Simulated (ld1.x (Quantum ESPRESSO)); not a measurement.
**An ultrasoft potential for tungsten, from input to tests**

Task: generate the file, and judge it by its errors in other configurations, its logarithmic derivatives, its ghosts and its cutoff.

The numbers are computed with ld1.x (Quantum ESPRESSO) 7.5 (LDA (PZ), scalar-relativistic, spin-unpolarised reference atom).

## Step 1: The atom and the settings

The settings as typed:

* element: tungsten (W, Z = 74)
* type: ultrasoft
* frozen core: [Xe] 4f14
* valence charge: 6
* reference configuration: 5d3 6s0 6p0 (charge +3)
* partial waves: 6s (bound, empty): rcut 1.70, rcutus 1.95 bohr; 6s channel at -0.7 Ry: rcut 1.70, rcutus 1.95 bohr; 6p (bound, empty): rcut 2.05, rcutus 2.35 bohr; 6p channel at -0.85 Ry: rcut 2.05, rcutus 2.35 bohr; 5d (bound): rcut 1.30, rcutus 1.55 bohr; 5d channel at -1.15 Ry: rcut 1.30, rcutus 1.55 bohr
* local potential: all-electron potential smoothed inside 2.30 bohr (lloc = -2)
* core correction: a·sin(br)/r model core inside 1.00 bohr
* augmentation charge: PSQ, inside the norm-conserving radii

The nodes and maxima of the atom's own shells, from an earlier all-electron run, set the scale for the radii.

All-electron outer shells of the reference configuration (LDA (PZ), scalar-relativistic, ld1.x):

```json
{"shell": "4f", "level (eV)": "-62.66", "outermost node (bohr)": "–", "outermost maximum (bohr)": "0.43"}
{"shell": "5d", "level (eV)": "-31.44", "outermost node (bohr)": "0.63", "outermost maximum (bohr)": "1.43"}
{"shell": "6s", "level (eV)": "-28.66", "outermost node (bohr)": "1.26", "outermost maximum (bohr)": "2.36"}
{"shell": "6p", "level (eV)": "-20.94", "outermost node (bohr)": "1.48", "outermost maximum (bohr)": "2.85"}
{"shell": "5f", "level (eV)": "-9.85", "outermost node (bohr)": "0.87", "outermost maximum (bohr)": "3.65"}
```

## Step 2: Generation

Contents of W.in:

```
 &input
   title='W', zed=74., rel=1, dft='PZ', iswitch=3,
   config='[Xe] 4f14 5d3 6s0 6p0',
   nld=3, rlderiv=2.55, eminld=-4.0, emaxld=5.0, deld=0.02
 /
 &inputp
   pseudotype=3, tm=.true., lloc=-2, rcloc=2.30,
   nlcc=.true., rcore=1.00,
   which_augfun='PSQ', rmatch_augfun_nc=.true.,
   file_pseudopw='W.UPF', file_wfcaegen='ae.wfc', file_wfcncgen='nc.wfc', file_beta='beta', file_chi='chi', file_wfcusgen='us.wfc'
 /
6
6S  1  0   0.00   0.00  1.70  1.95  0.0
6S  1  0   0.00  -0.70  1.70  1.95  0.0
6P  2  1   0.00   0.00  2.05  2.35  0.0
6P  2  1   0.00  -0.85  2.05  2.35  0.0
5D  3  2   3.00   0.00  1.30  1.55  0.0
5D  3  2   0.00  -1.15  1.30  1.55  0.0
 &test
   configts(1)='5d3 6s0 6p0'
 /
```

The run is started by

```console
$ ld1.x < W.in > W.out
```

The output, W.out (without the banner and most projector matrices):

```text
     Program LD1 v.7.5
     --------------------------- All-electron run ----------------------------

     W
     scalar relativistic calculation

     atomic number is 74.00
     dft =PZ   lsd =0 sic =0 latt =0  beta=0.20 tr2=1.0E-14
     Exchange-correlation= PZ
                           (   1   1   0   0   0   0   0)
     mesh =1273 r(mesh) =  99.08072 a.u. xmin = -7.00 dx = 0.01250
     1 Ry =  13.60569312 eV, c = 137.03599908

     n l     nl                  e(Ry)          e(Ha)          e(eV)
     1 0     1S 1( 2.00)     -5105.8861     -2552.9430    -69469.1188
     2 0     2S 1( 2.00)      -883.1345      -441.5673    -12015.6573
     2 1     2P 1( 6.00)      -772.8800      -386.4400    -10515.5679
     3 0     3S 1( 2.00)      -205.0077      -102.5038     -2789.2716
     3 1     3P 1( 6.00)      -172.3638       -86.1819     -2345.1290
     4 0     4S 1( 2.00)       -43.9481       -21.9741      -597.9446
     4 1     4P 1( 6.00)       -33.2362       -16.6181      -452.2010
     3 2     3D 1(10.00)      -134.7604       -67.3802     -1833.5080
     5 0     5S 1( 2.00)        -7.9601        -3.9800      -108.3024
     5 1     5P 1( 6.00)        -5.3003        -2.6502       -72.1147
     4 2     4D 1(10.00)       -19.6603        -9.8301      -267.4914
     4 3     4F 1(14.00)        -4.6052        -2.3026       -62.6574
     5 2     5D 1( 3.00)        -2.3105        -1.1553       -31.4361
     6 0     6S 1( 0.00)        -2.1063        -1.0531       -28.6575
     6 1     6P 1( 0.00)        -1.5390        -0.7695       -20.9395

     final scf error:  4.5E-15 reached in  25 iterations

     Etot =  -32262.463559 Ry,  -16131.231779 Ha, -438953.178571 eV

     Ekin =   35546.797090 Ry,   17773.398545 Ha,  483638.812718 eV
     Encl =  -79641.272219 Ry,  -39820.636110 Ha,-1083574.709740 eV
     Eh   =   12456.922278 Ry,    6228.461139 Ha,  169485.061773 eV
     Exc  =    -624.910708 Ry,    -312.455354 Ha,   -8502.343322 eV

     normalization and overlap integrals

     s(1S/1S) =  1.000000  <r> =   0.0184  <r2> =    0.0005  r(max) =   0.0115
     s(2S/2S) =  1.000000  <r> =   0.0776  <r2> =    0.0071  r(max) =   0.0661
     s(2P/2P) =  1.000000  <r> =   0.0695  <r2> =    0.0059  r(max) =   0.0541
     s(3S/3S) =  1.000000  <r> =   0.2012  <r2> =    0.0463  r(max) =   0.1865
     s(3P/3P) =  1.000000  <r> =   0.2014  <r2> =    0.0470  r(max) =   0.1842
     s(4S/4S) =  1.000000  <r> =   0.4498  <r2> =    0.2284  r(max) =   0.4204
     s(4P/4P) =  1.000000  <r> =   0.4783  <r2> =    0.2603  r(max) =   0.4419
     s(3D/3D) =  1.000000  <r> =   0.1824  <r2> =    0.0390  r(max) =   0.1490
     s(5S/5S) =  1.000000  <r> =   1.0628  <r2> =    1.2685  r(max) =   0.9593
     s(5P/5P) =  1.000000  <r> =   1.2357  <r2> =    1.7271  r(max) =   1.0870
     s(4D/4D) =  1.000000  <r> =   0.5116  <r2> =    0.3034  r(max) =   0.4531
     s(4F/4F) =  1.000000  <r> =   0.6063  <r2> =    0.4609  r(max) =   0.4257
     s(5D/5D) =  1.000000  <r> =   1.7549  <r2> =    3.5599  r(max) =   1.4311
     s(6S/6S) =  1.000000  <r> =   2.5818  <r2> =    7.4265  r(max) =   2.3595
     s(6P/6P) =  1.000000  <r> =   3.1081  <r2> =   10.7839  r(max) =   2.8461

     ------------------------ End of All-electron run ------------------------

     --------------------- Generating US pseudopotential ---------------------

      Generating local potential from pseudized AE potential:
      Matching radius rcloc =   2.3000
      Enforcing V''(0)=0 (lloc=-2)

      Local pseudo, rcloc= 2.273 Estimated cut-off energy=     5.90 Ry

      Computing core charge for nlcc:

       r > 1.01 : true rho core
       r < 1.01 : rho core = a sin(br)/r    a=  23.45  b=   2.39

      Integrated core pseudo-charge :  17.01
      Wfc-us  6S rcutus= 1.956  Estimated cut-off energy=    30.84 Ry
      Wfc-us  6S rcutus= 1.956  Estimated cut-off energy=    11.66 Ry
      Wfc-us  6P rcutus= 2.330  Estimated cut-off energy=    12.72 Ry
      Wfc-us  6P rcutus= 2.330  Estimated cut-off energy=    13.46 Ry
      Wfc-us  5D rcutus= 1.562  Estimated cut-off energy=    45.94 Ry
      Wfc-us  5D rcutus= 1.562  Estimated cut-off energy=    48.48 Ry

     Q pseudized with Bessel functions
     Expected ecutrho=     236.8021 due to l1=  2   l2=  2

     ------------------- End of pseudopotential generation -------------------

     [... the all-electron block is printed once more ...]


     Computing logarithmic derivative in   2.55922

       Warning: n=1, l=0 expected 0 nodes, found 1
       Setting wfc to zero for this iteration
       (This warning will only be printed once per wavefunction)

       Zero norm: self consistency problem; state:  2 (l=  0, j=0.0)

       Warning: n=2, l=1 expected 0 nodes, found 1
       Setting wfc to zero for this iteration
       (This warning will only be printed once per wavefunction)

       Zero norm: self consistency problem; state:  3 (l=  1, j=0.0)
     Computing logarithmic derivative in   2.55922
     Computing the partial wave expansion
     R is outside the sphere for l=    0 j= 0.00
     R is outside the sphere for l=    0 j= 0.00
     R is outside the sphere for l=    1 j= 0.00
     R is outside the sphere for l=    1 j= 0.00
     R is outside the sphere for l=    2 j= 0.00
     R is outside the sphere for l=    2 j= 0.00

     ---------------------- Testing the pseudopotential ----------------------

     W
     scalar relativistic calculation

     atomic number is 74.00   valence charge is  6.00
     dft =PZ   lsd =0 sic =0 latt =0  beta=0.20 tr2=1.0E-14
     mesh =1273 r(mesh) =  99.08072 xmin = -7.00 dx = 0.01250

     n l     nl             e AE (Ry)        e PS (Ry)    De AE-PS (Ry)
     3 2     5D   1( 3.00)       -2.31051       -2.31051        0.00000
     1 0     6S   1( 0.00)       -2.10629       -2.10629        0.00000
     2 1     6P   1( 0.00)       -1.53902       -1.53902        0.00000

     eps = 2.6E-16  iter =  3

     Etot =  -32262.463559 Ry,  -16131.231779 Ha, -438953.178571 eV
     Etotps =   -41.601547 Ry,     -20.800774 Ha,    -566.017887 eV

     Ekin =      12.718523 Ry,       6.359261 Ha,     173.044320 eV
     Encl =     -19.227075 Ry,      -9.613538 Ha,    -261.597683 eV
     Ehrt =       4.625747 Ry,       2.312874 Ha,      62.936499 eV
     Ecxc =     -33.968167 Ry,     -16.984083 Ha,    -462.160453 eV
     (Ecc =     -30.224555 Ry,     -15.112278 Ha,    -411.226026 eV)
     Epseu=      -5.750576 Ry,      -2.875288 Ha,     -78.240569 eV

     ---------------------- End of pseudopotential test ----------------------
```

Run time: 1.1 s. Hardware: 1 thread, shared host. (Generation and the later configuration tests together.)

Partial waves on a coarse radial grid (AE all-electron, PS pseudo):

```csv
r (bohr),6s AE,6s PS,5d AE,5d PS
0.118,0.1263,0.3211,0.2473,0.0032
0.235,-0.0326,0.6052,-0.0880,0.0240
0.353,-0.2465,0.8275,-0.3610,0.0755
0.470,-0.1001,0.9637,-0.3120,0.1610
0.588,0.1515,1.0071,-0.0935,0.2763
0.705,0.3292,0.9600,0.1584,0.4066
0.822,0.3918,0.8365,0.3826,0.5360
0.940,0.3547,0.6555,0.5594,0.6499
1.058,0.2501,0.4425,0.6852,0.7367
1.175,0.1103,0.2232,0.7655,0.7925
1.292,-0.0422,0.0151,0.8101,0.8211
1.410,-0.1928,-0.1704,0.8267,0.8291
1.528,-0.3301,-0.3254,0.8219,0.8220
1.645,-0.4478,-0.4489,0.8018,0.8018
1.763,-0.5455,-0.5466,0.7705,0.7705
1.880,-0.6213,-0.6215,0.7320,0.7320
1.998,-0.6774,-0.6774,0.6885,0.6885
2.115,-0.7147,-0.7147,0.6427,0.6427
2.232,-0.7357,-0.7357,0.5958,0.5958
2.350,-0.7428,-0.7428,0.5488,0.5488
2.468,-0.7380,-0.7380,0.5028,0.5028
2.585,-0.7236,-0.7236,0.4588,0.4588
2.702,-0.7017,-0.7017,0.4170,0.4170
2.820,-0.6736,-0.6736,0.3772,0.3772
2.938,-0.6412,-0.6412,0.3400,0.3400
3.055,-0.6061,-0.6061,0.3059,0.3059
```

## Step 3: Transferability test

Contents of W.test.in:

```
 &input
   title='W', zed=74., rel=1, dft='PZ', iswitch=2,
   config='[Xe] 4f14 5d3 6s0 6p0'
 /
 &test
   file_pseudo='W.UPF', nconf=10,
   configts(1)='5d3 6s0 6p0',
   configts(2)='5d4 6s2 6p0',
   configts(3)='5d4 6s1 6p0',
   configts(4)='5d4 6s0 6p0',
   configts(5)='5d4 6s0 6p2',
   configts(6)='5d5 6s1 6p0',
   configts(7)='5d4 6s1 6p1',
   configts(8)='5d4 6s0 6p1',
   configts(9)='5d3 6s0 6p0', lsdts(9)=1,
   configts(10)='5d4 6s2 6p0', lsdts(10)=1
 /
```

The run is started by

```console
$ ld1.x < W.test.in > W.test.out
```

W.test.out, the pseudopotential blocks, each with the warnings that came before it:

```text
     Warning: n=1, l=0 expected 0 nodes, found 1
     Warning: n=2, l=1 expected 0 nodes, found 1
     ---------------------- Testing the pseudopotential ----------------------

     W
     scalar relativistic calculation

     atomic number is 74.00   valence charge is  6.00
     dft =PZ   lsd =0 sic =0 latt =0  beta=0.20 tr2=1.0E-14
     mesh =1273 r(mesh) =  99.08072 xmin = -7.00 dx = 0.01250

     n l     nl             e AE (Ry)        e PS (Ry)    De AE-PS (Ry)
     3 2     5D   1( 3.00)       -2.31051       -2.31051        0.00000
     1 0     6S   1( 0.00)       -2.10629       -2.10629        0.00000
     2 1     6P   1( 0.00)       -1.53902       -1.53902        0.00000

     eps = 2.6E-16  iter =  3

     Etot =  -32262.463559 Ry,  -16131.231779 Ha, -438953.178571 eV
     Etotps =   -41.601547 Ry,     -20.800774 Ha,    -566.017887 eV

     Ekin =      12.718523 Ry,       6.359261 Ha,     173.044320 eV
     Encl =     -19.227075 Ry,      -9.613538 Ha,    -261.597683 eV
     Ehrt =       4.625747 Ry,       2.312874 Ha,      62.936499 eV
     Ecxc =     -33.968167 Ry,     -16.984083 Ha,    -462.160453 eV
     (Ecc =     -30.224555 Ry,     -15.112278 Ha,    -411.226026 eV)
     Epseu=      -5.750576 Ry,      -2.875288 Ha,     -78.240569 eV

     ---------------------- End of pseudopotential test ----------------------
```

9 tests gave no usable energy difference (5d4 6s2 6p0; 5d4 6s1 6p0; 5d4 6s0 6p0; 5d4 6s0 6p2; others); the test run stopped with "negative rho".

## Step 4: Does it scatter like the atom?

Taken from the files of the generation run. The phase is arctan(r·u′/u) with u = r·R, unwrapped, with energies in Ry. A pole is an energy at which the radial function vanishes at the test radius. The pseudo phase is shifted by a multiple of π to meet the all-electron one at the reference energy. Levels narrower than the energy grid can be missing from the poles. Left out: s, where the overlap operator is not positive , so their phases aren't trusted. The last column is the largest difference on the grid between −1 and +1 Ry.

| channel | radius (bohr) | reference (Ry) | poles AE | poles PS | window around the reference with phases within 0.05 rad (Ry) | largest difference near zero (rad) |
| --- | --- | --- | --- | --- | --- | --- |
| p | 2.56 | -1.54 | 2.26 | -3.77, 2.40 | -3.5 to 4.8 | 0.002 |
| d | 2.56 | -2.31 | -1.74 | -1.74 | the whole range | 0.000 |

Phases (rad) along the scan:

```
E (Ry)    p AE    p PS    d AE    d PS
 -4.00   1.329   4.305   1.260   1.260
 -3.52   1.286   1.329   1.181   1.181
 -3.04   1.230   1.238   0.976   0.976
 -2.56   1.146   1.148  -0.223  -0.223
 -2.08   0.999   1.000  -1.398  -1.398
 -1.60   0.685   0.685  -1.612  -1.612
 -1.12  -0.045  -0.045  -1.712  -1.712
 -0.64  -0.833  -0.833  -1.793  -1.793
 -0.16  -1.185  -1.184  -1.886  -1.886
  0.32  -1.345  -1.343  -2.031  -2.031
  0.80  -1.434  -1.432  -2.330  -2.330
  1.28  -1.493  -1.489  -3.077  -3.077
  1.76  -1.535  -1.530  -3.941  -3.940
  2.24  -1.569  -1.562  -4.305  -4.304
  2.72  -1.599  -1.588  -4.463  -4.463
  3.20  -1.626  -1.611  -4.551  -4.550
  3.68  -1.654  -1.633  -4.607  -4.606
  4.16  -1.684  -1.655  -4.647  -4.646
  4.64  -1.720  -1.678  -4.678  -4.677
```

## Step 5: Plane-wave convergence, by spherical Bessel functions

This step uses the generator's waves and projectors in a separate script. Basis: spherical Bessel functions vanishing at 20 bohr, q² up to the cutoff; potential fixed at the reference.

No cutoffs are read. The overlap operator is not positive in s (lowest eigenvalue -0.042), so the test is not defined there. Ghost test: ghost state, bound below the all-electron valence or empty levels of the same l: p at -51.5 eV (s not tested).

## Step 6: Summary of results

```
                                                quantity                        value
                                                 cutoffs               not determined
                                            bound ghosts               p at -51.46 eV
                                     configuration tests  no usable energy difference
largest phase difference near zero energy, channels read                    0.002 rad
         lowest eigenvalue of the overlap (Bessel basis)                   -0.042 (s)
               density cutoff estimated by the generator                       237 Ry
```

**Reading.** A bound ghost (p) makes it unfit for use: electrons can fall into a state that the atom doesn't have. The overlap operator is not positive definite in s, so a plane-wave run would break down once the basis is large enough. The test run broke off, so later configurations gave nothing; no test gave an energy difference. No cutoffs are read. Near zero energy the phases of the channels with partial waves that could be evaluated agree within 0.002 rad.
